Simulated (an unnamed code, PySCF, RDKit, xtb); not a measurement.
# C4H8OSSi: ranking a sample of isomers, part 2 of 2

A sample of isomers of C4H8OSSi is drawn. Aim: find which of them has the lowest free energy at 298.15 K, then its properties. The sample is small against all isomers, and the most stable one of this formula need not be in it.

xtb, the unnamed code and PySCF; isolated molecules. The steps go on from the part before.

### 11 c639a at CCSD(T)/def2-SVP

Contents of input.yaml:

```yaml
crystal:
  periodic: [false, false, false]
  atoms:
    - {symbol: C, position_ang: [-1.354827, -0.404167, 2.856079]}
    - {symbol: C, position_ang: [-1.209562, -0.291469, 1.527586]}
    - {symbol: C, position_ang: [-1.142322, -1.458087, 0.565771]}
    - {symbol: C, position_ang: [-0.004499, -1.243557, -0.443514]}
    - {symbol: O, position_ang: [0.034664, 2.415772, 1.503091]}
    - {symbol: S, position_ang: [-0.044656, 0.484397, -1.142773]}
    - {symbol: Si, position_ang: [-0.913270, 1.347341, 0.640486]}
    - {symbol: H, position_ang: [-1.370641, 0.474892, 3.509475]}
    - {symbol: H, position_ang: [-1.462600, -1.377830, 3.351394]}
    - {symbol: H, position_ang: [-1.005567, -2.416706, 1.096494]}
    - {symbol: H, position_ang: [-2.094981, -1.528003, 0.008803]}
    - {symbol: H, position_ang: [-0.084038, -1.926397, -1.301410]}
    - {symbol: H, position_ang: [0.976430, -1.404521, 0.029580]}
    - {symbol: H, position_ang: [-2.113393, 2.157677, 0.323784]}
    - {symbol: H, position_ang: [0.902533, 2.097718, 1.781546]}
basis:
  gaussian: {orbitals: def2-SVP}
correlation: {method: ccsd_t, frozen_orbitals: {Si: 5, S: 5, O: 1, H: 0, C: 1}}
```

On the command line:

```console
$ dft run input.yaml --threads 4 --pin off --max-ram 7830MiB --events-out events.jsonl --progress --plain --runs-dir runs
```

Log, cut to the lines that bear on the results:

```text
Warning: RAYON_NUM_THREADS=4 ignored (pool sized by the plan → 4); use --threads N
Functional definition: HF
  name "HF"
[...]
1454 factors; integrals over basis functions are off by at most 1.5e-3 eV
[...]
mean field -24956.19014369 eV, -917.1230718675 hartree, gradient 2.9e-6 eV, S^2 0.000000; 0 other end points of the search recorded, 0 dependent functions left out; unrestricted orbitals would lower it
15 core orbitals not correlated: weight in the atoms' cores, before any rotation towards them, 1.000 or more for the frozen orbitals, at most 0.000 for the correlated occupied ones
reference -24956.19014369 eV, -917.1230718675 hartree; 20, 20 occupied and 111, 111 virtual orbitals, 1454 factors
second order -25.86440610 eV of doubles, -0.00000000 eV of singles
cycle   1  -26.81041260 eV  change   -9.5e-1 eV  update   1.2e-1
[...]
cycle   9  -27.68024490 eV  change   -5.5e-6 eV  update   3.1e-5
perturbative correction -0.94048088 eV, -0.0345620348 hartree
Total energy: -24984.81086947 eV, -918.1748641400 hartree
```

It took 30 s on 4 threads of Arm Neoverse V1, shared host; peak memory 1.2 GiB.

For c639a the log finds that unrestricted Hartree-Fock orbitals lie lower, a sign to watch the closed-shell reference there.

### 12 Putting it together

Energies in kcal/mol from c639a; G adds the thermal terms to the CCSD(T)/def2-SVP + MP2/def2-TZVPP - MP2/def2-SVP energy. The columns left of the relaxed level are at the tight-binding geometries.

```
label             SMILES     spin  GFN2-xTB  HF/STO-3G  r2SCAN-D4/def2-SVP  B3LYP/def2-SVP  HF/def2-SVP  MP2/def2-SVP  CCSD(T)/def2-SVP + MP2/def2-TZVPP - MP2/def2-SVP     G  share at equilibrium     T1
c639a   C=C1CCS[Si@@H]1O  singlet       0.0        0.0                 0.0             0.0          0.0           0.0                                               0.0   0.0                99.9 %  0.011
c586a  C=C1CC[Si@H](S)O1  singlet      -5.0      -10.1                 2.9            -0.4          0.8           3.7                                               5.8   4.1                 0.1 %  0.012
c766a    CC#C[Si@H](O)SC  singlet      23.1       29.4                25.4            19.8         17.0          21.4                                              20.2  15.0               < 0.1 %  0.011
```

Lowest found: c639a, `C=C1CCS[Si@@H]1O`, a singlet. Bond lengths: C1–C2 1.341 Å, C2–C3 1.513 Å, C3–C4 1.536 Å, C4–S6 1.865 Å, C2–Si7 1.887 Å, O5–Si7 1.669 Å, S6–Si7 2.163 Å, C1–H8 1.095 Å, C1–H9 1.098 Å, C3–H10 1.104 Å, C3–H11 1.106 Å, C4–H12 1.099 Å, C4–H13 1.101 Å, Si7–H14 1.482 Å, O5–H15 0.965 Å. Some angles: C1–C2–C3 124.7°, C1–C2–Si7 123.8°, C3–C2–Si7 111.3°, C2–C3–C4 110.0°, C3–C4–S6 111.1°, C4–S6–Si7 94.0°, C2–Si7–O5 113.7°, C2–Si7–S6 96.0°, O5–Si7–S6 117.0°, C2–C1–H8 121.7°.

```xyz
15

C    -1.3548   -0.4042    2.8561
C    -1.2096   -0.2915    1.5276
C    -1.1423   -1.4581    0.5658
C    -0.0045   -1.2436   -0.4435
O     0.0347    2.4158    1.5031
S    -0.0447    0.4844   -1.1428
Si   -0.9133    1.3473    0.6405
H    -1.3706    0.4749    3.5095
H    -1.4626   -1.3778    3.3514
H    -1.0056   -2.4167    1.0965
H    -2.0950   -1.5280    0.0088
H    -0.0840   -1.9264   -1.3014
H     0.9764   -1.4045    0.0296
H    -2.1134    2.1577    0.3238
H     0.9025    2.0977    1.7815
```

### 13 Density, orbitals and dipole (PBE0/def2-SVPD)

Changes to input.yaml since step 11:

```diff
@@ -1 +1,3 @@
+basis:
+  gaussian: {orbitals: def2-SVPD}
 crystal:
@@ -18,4 +20,3 @@
     - {symbol: H, position_ang: [0.902533, 2.097718, 1.781546]}
-basis:
-  gaussian: {orbitals: def2-SVP}
-correlation: {method: ccsd_t, frozen_orbitals: {Si: 5, S: 5, O: 1, H: 0, C: 1}}
+output: {forces: true, orbitals: {seedname: orbitals}}
+hamiltonian: {xc: {name: PBE0}}
```

On the command line:

```console
$ dft run input.yaml --threads 4 --pin off --max-ram 7830MiB --events-out events.jsonl --progress --plain --runs-dir runs
```

Log, cut to the lines that bear on the results:

```text
Warning: RAYON_NUM_THREADS=4 ignored (pool sized by the plan → 4); use --threads N
Functional definition: PBE0
  name "PBE0"
[...]
1893 factors; their error is unknown
[...]
mean field -25015.85116385 eV, -919.3155739187 hartree, gradient 2.2e-5 eV, S^2 0.000000; 0 other end points of the search recorded, 0 dependent functions left out
[...]
reference -25015.85121064 eV, -919.3155756380 hartree; 35, 35 occupied and 183, 183 virtual orbitals, 1893 factors
[...]
Atom 10 at    -2.094981    -1.528003     0.008803 Å, force     0.067865     0.022342     0.033201 eV/Å
Atom 11 at    -0.084038    -1.926397    -1.301410 Å, force    -0.026657     0.058471     0.047251 eV/Å
Atom 12 at     0.976430    -1.404521     0.029580 Å, force    -0.066728     0.041936    -0.013462 eV/Å
Atom 13 at    -2.113393     2.157677     0.323784 Å, force    -0.021930     0.018088    -0.024838 eV/Å
Atom 14 at     0.902533     2.097718     1.781546 Å, force    -0.198861     0.100115    -0.063476 eV/Å
Dipole moment:     0.073182    -0.534125     0.306986 e Å
```

Run time: 7.2 s. Hardware: 4 threads of Arm Neoverse V1, shared host; peak memory 0.79 GiB.

### 14 Electronic excitations (TD-PBE0/def2-SVPD)

An in-house driver calls PySCF's response routines at TD-PBE0/def2-SVPD; it has no typed input.

Log:

```text
coarse grid: 13640 points
cycle   1  E = -919.1063876446  dE =  6.787e-01  |g| = 6.859e-01  |ddm| = 5.992e+00
cycle   2  E = -918.9714668231  dE =  1.349e-01  |g| = 1.083e+00  |ddm| = 2.117e+00
cycle   3  E = -919.2017135988  dE = -2.302e-01  |g| = 1.139e-01  |ddm| = 1.249e+00
cycle   4  E = -919.2046933793  dE = -2.980e-03  |g| = 3.809e-02  |ddm| = 2.515e-01
cycle   5  E = -919.2050397323  dE = -3.464e-04  |g| = 1.490e-02  |ddm| = 8.375e-02
cycle   6  E = -919.2050920756  dE = -5.234e-05  |g| = 4.707e-03  |ddm| = 3.378e-02
cycle   7  E = -919.2050979798  dE = -5.904e-06  |g| = 7.639e-04  |ddm| = 8.650e-03
final grid: 122688 points
cycle   8  E = -919.3156531657  dE = -2.388e-05  |g| = 8.634e-03  |ddm| = 1.166e-01
cycle   9  E = -919.3156337818  dE =  1.938e-05  |g| = 1.234e-02  |ddm| = 3.050e-02
cycle  10  E = -919.3156719318  dE = -3.815e-05  |g| = 1.259e-03  |ddm| = 1.886e-02
cycle  11  E = -919.3156722927  dE = -3.609e-07  |g| = 2.805e-04  |ddm| = 2.618e-03
cycle  12  E = -919.3156723131  dE = -2.042e-08  |g| = 1.031e-04  |ddm| = 6.391e-04
cycle  13  E = -919.3156723155  dE = -2.442e-09  |g| = 3.739e-05  |ddm| = 2.083e-04
cycle  14  E = -919.3156723159  dE = -3.765e-10  |g| = 7.254e-06  |ddm| = 9.327e-05
converged SCF energy = -919.3156723159

Static polarisability (au): isotropic 96.588, principal 76.173 99.668 113.922

Singlet excitations
state   eV       nm        f      main configurations
  1   5.1238    242.0   0.03663   H->L 0.98
  2   5.6671    218.8   0.00055   H->L+1 0.90
  3   5.9171    209.5   0.00141   H-2->L 0.93
  4   6.3190    196.2   0.02556   H->L+2 0.94
  5   6.5638    188.9   0.24198   H-1->L 0.69, H->L+3 0.12
  6   6.5919    188.1   0.04134   H->L+3 0.53, H->L+4 0.25, H-1->L 0.13
  7   6.7775    182.9   0.01288   H->L+4 0.63, H->L+3 0.23
  8   6.9032    179.6   0.01348   H-3->L 0.77

Triplet excitations (Tamm-Dancoff, eV): 3.9807 4.8726 5.1631
```

The roots found:

```
excited state  energy (eV)  strength
            1        5.124    0.0366
            2        5.667    0.0006
            3        5.917    0.0014
            4        6.319    0.0256
            5        6.564    0.2420
            6        6.592    0.0413
            7        6.777    0.0129
            8        6.903    0.0135
```

### 15 NMR shieldings (GIAO PBE0/pcSseg-1)

An in-house driver calls PySCF's response routines at GIAO PBE0/pcSseg-1; it has no typed input.

Log:

```text
coarse grid: 13640 points
cycle   1  E = -919.4633150966  dE =  7.373e-01  |g| = 7.299e-01  |ddm| = 3.610e+00
cycle   2  E = -919.3355759622  dE =  1.277e-01  |g| = 1.111e+00  |ddm| = 1.545e+00
cycle   3  E = -919.5643147948  dE = -2.287e-01  |g| = 1.199e-01  |ddm| = 1.069e+00
cycle   4  E = -919.5674342861  dE = -3.119e-03  |g| = 4.139e-02  |ddm| = 1.604e-01
cycle   5  E = -919.5677910790  dE = -3.568e-04  |g| = 1.633e-02  |ddm| = 4.765e-02
cycle   6  E = -919.5678505698  dE = -5.949e-05  |g| = 5.669e-03  |ddm| = 1.823e-02
cycle   7  E = -919.5678586739  dE = -8.104e-06  |g| = 9.060e-04  |ddm| = 5.544e-03
final grid: 122688 points
cycle   8  E = -919.6218727288  dE = -2.264e-05  |g| = 9.228e-03  |ddm| = 2.629e-02
cycle   9  E = -919.6218532908  dE =  1.944e-05  |g| = 1.302e-02  |ddm| = 2.069e-02
cycle  10  E = -919.6218924072  dE = -3.912e-05  |g| = 1.282e-03  |ddm| = 1.300e-02
cycle  11  E = -919.6218927524  dE = -3.451e-07  |g| = 2.900e-04  |ddm| = 1.246e-03
cycle  12  E = -919.6218927725  dE = -2.015e-08  |g| = 1.137e-04  |ddm| = 3.769e-04
cycle  13  E = -919.6218927755  dE = -2.960e-09  |g| = 3.515e-05  |ddm| = 1.200e-04
cycle  14  E = -919.6218927758  dE = -3.092e-10  |g| = 7.348e-06  |ddm| = 4.999e-05
converged SCF energy = -919.6218927758

GIAO shielding tensors (ppm)
atom      isotropic    diamagn.    paramagn.     s11        s22        s33       span
  0 C       49.825     249.752    -199.927    -66.418     58.309    157.583    224.001
  1 C       24.462     267.074    -242.612    -82.139      8.546    146.980    229.120
  2 C      141.317     247.419    -106.102    122.215    147.768    153.969     31.755
  3 C      146.506     250.884    -104.378    117.997    155.598    165.922     47.925
  4 O      277.777     389.047    -111.270    251.208    278.010    304.113     52.905
  5 S      577.539    1058.889    -481.350    473.741    591.701    667.173    193.432
  6 Si     345.927     879.464    -533.537    283.697    361.601    392.482    108.786
  7 H       25.357      28.511      -3.153     22.016     23.805     30.251      8.234
  8 H       25.058      28.782      -3.724     21.847     24.029     29.298      7.451
  9 H       28.928      30.942      -2.014     24.774     27.329     34.682      9.907
 10 H       28.917      29.631      -0.714     25.094     27.067     34.589      9.495
 11 H       28.568      30.842      -2.274     22.637     26.929     36.139     13.503
 12 H       28.519      32.345      -3.826     22.859     27.241     35.457     12.598
 13 H       25.820      27.756      -1.936     21.659     24.357     31.443      9.784
 14 H       30.071      32.415      -2.344     22.722     25.614     41.877     19.155
```

Isotropic shieldings (absolute, not shifts):

```
atoms  shielding (ppm)
   C1             49.8
   C2             24.5
   C3            141.3
   C4            146.5
   O5            277.8
   S6            577.5
  Si7            345.9
   H8            25.36
   H9            25.06
  H10            28.93
  H11            28.92
  H12            28.57
  H13            28.52
  H14            25.82
  H15            30.07
```

### 16 The cation at the same geometry (PBE0/def2-SVPD)

Contents of input.yaml:

```yaml
crystal:
  periodic: [false, false, false]
  atoms:
    - symbol: C
      position_ang: [-1.354827, -0.404167, 2.856079]
    - symbol: C
      position_ang: [-1.209562, -0.291469, 1.527586]
    - symbol: C
      position_ang: [-1.142322, -1.458087, 0.565771]
    - symbol: C
      position_ang: [-0.004499, -1.243557, -0.443514]
    - symbol: O
      position_ang: [0.034664, 2.415772, 1.503091]
    - symbol: S
      position_ang: [-0.044656, 0.484397, -1.142773]
    - symbol: Si
      position_ang: [-0.913270, 1.347341, 0.640486]
    - symbol: H
      position_ang: [-1.370641, 0.474892, 3.509475]
    - symbol: H
      position_ang: [-1.462600, -1.377830, 3.351394]
    - symbol: H
      position_ang: [-1.005567, -2.416706, 1.096494]
    - symbol: H
      position_ang: [-2.094981, -1.528003, 0.008803]
    - symbol: H
      position_ang: [-0.084038, -1.926397, -1.301410]
    - symbol: H
      position_ang: [0.976430, -1.404521, 0.029580]
    - symbol: H
      position_ang: [-2.113393, 2.157677, 0.323784]
    - symbol: H
      position_ang: [0.902533, 2.097718, 1.781546]
basis:
  gaussian:
    orbitals: def2-SVPD
total_charge: 1
magnetization:
  spin_polarized: true
  initial_magnetization: 1
hamiltonian:
  xc: {name: PBE0}
```

On the command line:

```console
$ dft run input.yaml --threads 4 --pin off --max-ram 7830MiB --events-out events.jsonl --progress --plain --runs-dir runs
```

Log, cut to the lines that bear on the results:

```text
Warning: RAYON_NUM_THREADS=4 ignored (pool sized by the plan → 4); use --threads N
[... 2 set-up lines as earlier in the session ...]
[...]
1893 factors; their error is unknown
[...]
mean field -25006.93445801 eV, -918.9878910227 hartree, gradient 1.7e-5 eV, S^2 0.755993; 3 other end points of the search recorded, 0 dependent functions left out
reference -25006.93450793 eV, -918.9878928575 hartree; 35, 34 occupied and 183, 184 virtual orbitals, 1893 factors
Total energy: -25006.93450793 eV, -918.9878928575 hartree
```

It took 16 s on 4 threads of Arm Neoverse V1, shared host; peak memory 1 GiB.

Difference from the parent: 8.92 eV.

### 17 The anion at the same geometry (PBE0/def2-SVPD)

Changes to input.yaml since step 16:

```diff
@@ -34,9 +34,6 @@
 basis:
-  gaussian:
-    orbitals: def2-SVPD
-total_charge: 1
-magnetization:
-  spin_polarized: true
-  initial_magnetization: 1
-hamiltonian:
-  xc: {name: PBE0}
+  gaussian: {orbitals: def2-SVPD}
+scf: {lower_state_search: off}
+magnetization: {spin_polarized: true, initial_magnetization: 1}
+hamiltonian: {xc: pbe0}
+total_charge: -1
```

On the command line:

```console
$ dft run input.yaml --threads 4 --pin off --max-ram 7830MiB --events-out events.jsonl --progress --plain --runs-dir runs
```

Log, cut to the lines that bear on the results:

```text
Warning: RAYON_NUM_THREADS=4 ignored (pool sized by the plan → 4); use --threads N
[... 2 set-up lines as earlier in the session ...]
[...]
1893 factors; their error is unknown
[...]
mean field -25015.10020690 eV, -919.2879767596 hartree, gradient 6.1e-6 eV, S^2 0.754629; 0 other end points of the search recorded, 0 dependent functions left out
reference -25015.10025533 eV, -919.2879785396 hartree; 36, 35 occupied and 182, 183 virtual orbitals, 1893 factors
Total energy: -25015.10025533 eV, -919.2879785396 hartree
Checks for a lower state left out: stability, starts, cluster_reference, orbital_swaps, neighbouring_geometries, increment
```

Run time: 7.5 s. Hardware: 4 threads of Arm Neoverse V1, shared host; peak memory 0.88 GiB.

Parent less the species with the added electron: -0.75 eV. The extra electron isn't bound at this geometry, so the number measures the basis, not the molecule.

### 18 The triplet at the same geometry (PBE0/def2-SVPD)

Changes to input.yaml since step 17:

```diff
@@ -34,6 +34,8 @@
 basis:
-  gaussian: {orbitals: def2-SVPD}
-scf: {lower_state_search: off}
-magnetization: {spin_polarized: true, initial_magnetization: 1}
-hamiltonian: {xc: pbe0}
-total_charge: -1
+  gaussian:
+    orbitals: def2-SVPD
+magnetization:
+  spin_polarized: true
+  initial_magnetization: 2
+hamiltonian:
+  xc: pbe0
```

On the command line:

```console
$ dft run input.yaml --threads 4 --pin off --max-ram 7830MiB --events-out events.jsonl --progress --plain --runs-dir runs
```

Log, cut to the lines that bear on the results:

```text
Warning: RAYON_NUM_THREADS=4 ignored (pool sized by the plan → 4); use --threads N
[... 2 set-up lines as earlier in the session ...]
[...]
1893 factors; their error is unknown
[...]
mean field -25011.92020183 eV, -919.1711137288 hartree, gradient 8.2e-5 eV, S^2 2.007985; 2 other end points of the search recorded, 0 dependent functions left out
reference -25011.92024851 eV, -919.1711154442 hartree; 36, 34 occupied and 182, 184 virtual orbitals, 1893 factors
Total energy: -25011.92024851 eV, -919.1711154442 hartree
```

It took 11 s on 4 threads of Arm Neoverse V1, shared host; peak memory 0.99 GiB.

It lies 3.93 eV above the singlet.

### 19 What came out

What follows sums up all 2 parts.

| quantity | value |
| --- | --- |
| lowest structure found | C=C1CCS[Si@@H]1O, singlet |
| next finalist | C=C1CC[Si@H](S)O1, singlet, 4.1 kcal/mol higher in G |
| share at equilibrium, among the finalists | 99.9 % |
| funnel | 39 starts, 37 minima at GFN2-xTB, 9 screening runs, 3 relaxed, 3 ranked |
| dipole moment (PBE0/def2-SVPD) | 2.98 D |
| HOMO energy (PBE0/def2-SVPD) | -6.98 eV |
| LUMO energy (PBE0/def2-SVPD) | -0.84 eV |
| HOMO–LUMO gap (PBE0/def2-SVPD) | 6.14 eV |
| lowest excitation (TD-PBE0/def2-SVPD) | 5.12 eV (f = 0.037) |
| strongest of the states computed, same level | 6.56 eV (f = 0.242) |
| lowest triplet excitation, same level, Tamm-Dancoff | 3.98 eV |
| vertical ionisation energy | 8.92 eV |
| vertical electron affinity | -0.75 eV (unbound: the value depends on the basis) |
| vertical triplet less singlet | +3.93 eV |

In words: `C=C1CCS[Si@@H]1O` comes out lowest. Among the finalists first place is clear (4.1 kcal/mol); structures outside the list aren't covered. r2SCAN-D4/def2-SVP, HF/def2-SVP and MP2/def2-SVP already put its bonding pattern lowest among the structures in one piece; GFN2-xTB favours the singlet C=C1CC[Si@H](S)O1 (c586b, not a finalist); HF/STO-3G and B3LYP/def2-SVP favour the singlet C=C1CC[Si@H](S)O1. One minimum inside the window was never screened. The search is not exhaustive (a finite list of starts, one conformer a finalist), so a lower isomer can't be ruled out. Only 14 drawn patterns were tried, so whole families of isomers are missing, and the result ranks this sample alone.
